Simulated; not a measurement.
# ZnS2: the cost of one run

Program: an electronic-structure code. Level of theory: DFT PBE, scalar-relativistic, plane waves, PAW, unless a step names another level. These are calculated values, not measurements.

## 1. The system as given

It takes space group Pa-3 (No. 205, cubic). The conventional cell has a = 5.999 Å, b = 5.999 Å, c = 5.999 Å, α = 90.00°, β = 90.00°, γ = 90.00°. Zn (site symmetry -3) is surrounded by 6 S at 2.54 Å. Around S (site symmetry 3) lie 1 S at 2.09 Å and 3 Zn at 2.54 Å.

Coordinates:

```xyz
12
Lattice="5.9993 0.0000 0.0000 0.0000 5.9993 0.0000 0.0000 0.0000 5.9993" Properties=species:S:1:pos:R:3 pbc="T T T"
Zn    0.0000    0.0000    0.0000
Zn    0.0000    2.9996    2.9996
Zn    2.9996    0.0000    2.9996
Zn    2.9996    2.9996    0.0000
S     0.6028    3.6024    5.3965
S     5.3965    2.3968    0.6028
S     5.3965    0.6028    3.6024
S     0.6028    5.3965    2.3968
S     3.6024    5.3965    0.6028
S     2.3968    0.6028    5.3965
S     3.6024    3.6024    3.6024
S     2.3968    2.3968    2.3968
```

It came out lowest among 27 distinct ends of the trial cells. At a tolerance of 0.02 Å it has space group Pa-3 (No. 205).

## 2. Tight relaxation for the response runs, on the response runs' mesh and smearing

Contents of input.yaml:

```yaml
crystal:
  lattice:
    - [5.9992855568, 0.0, 0.0]
    - [0.0, 5.9992855568, 0.0]
    - [0.0, 0.0, 5.9992855568]
  atoms:
    - { symbol: Zn, position: [0.0, 0.0, 0.0] }
    - { symbol: Zn, position: [0.0, 0.5, 0.5] }
    - { symbol: Zn, position: [0.5, 0.0, 0.5] }
    - { symbol: Zn, position: [0.5, 0.5, 0.0] }
    - { symbol: S, position: [0.1004791129, 0.6004791129, 0.8995208871] }
    - { symbol: S, position: [0.8995208871, 0.3995208871, 0.1004791129] }
    - { symbol: S, position: [0.8995208871, 0.1004791129, 0.6004791129] }
    - { symbol: S, position: [0.1004791129, 0.8995208871, 0.3995208871] }
    - { symbol: S, position: [0.6004791129, 0.8995208871, 0.1004791129] }
    - { symbol: S, position: [0.3995208871, 0.1004791129, 0.8995208871] }
    - { symbol: S, position: [0.6004791129, 0.6004791129, 0.6004791129] }
    - { symbol: S, position: [0.3995208871, 0.3995208871, 0.3995208871] }
basis:
  ecutwfc: 420
kpoints:
  mp_grid: { grid: [6, 6, 6] }
hamiltonian:
  xc: pbe
scf:
  occupations: { method: fixed }
output:
  forces: true
  stress: true
  eigenvalues: true
relax:
  adjacent_minimum: "off"
  f_tol: 0.001
  max_steps: 60
  cell: { stress_tol: 0.01 }
```

The run is started by

```
$ dft run input.yaml --threads 3 --pin off --max-ram 7680MiB --backend cpu --events-out ev --progress --plain --runs-dir out
```

What time and memory should one allow on 3 threads of AMD EPYC 7R43 (Zen 3), shared host?

About 12 s, with a peak of 0.77 GiB.
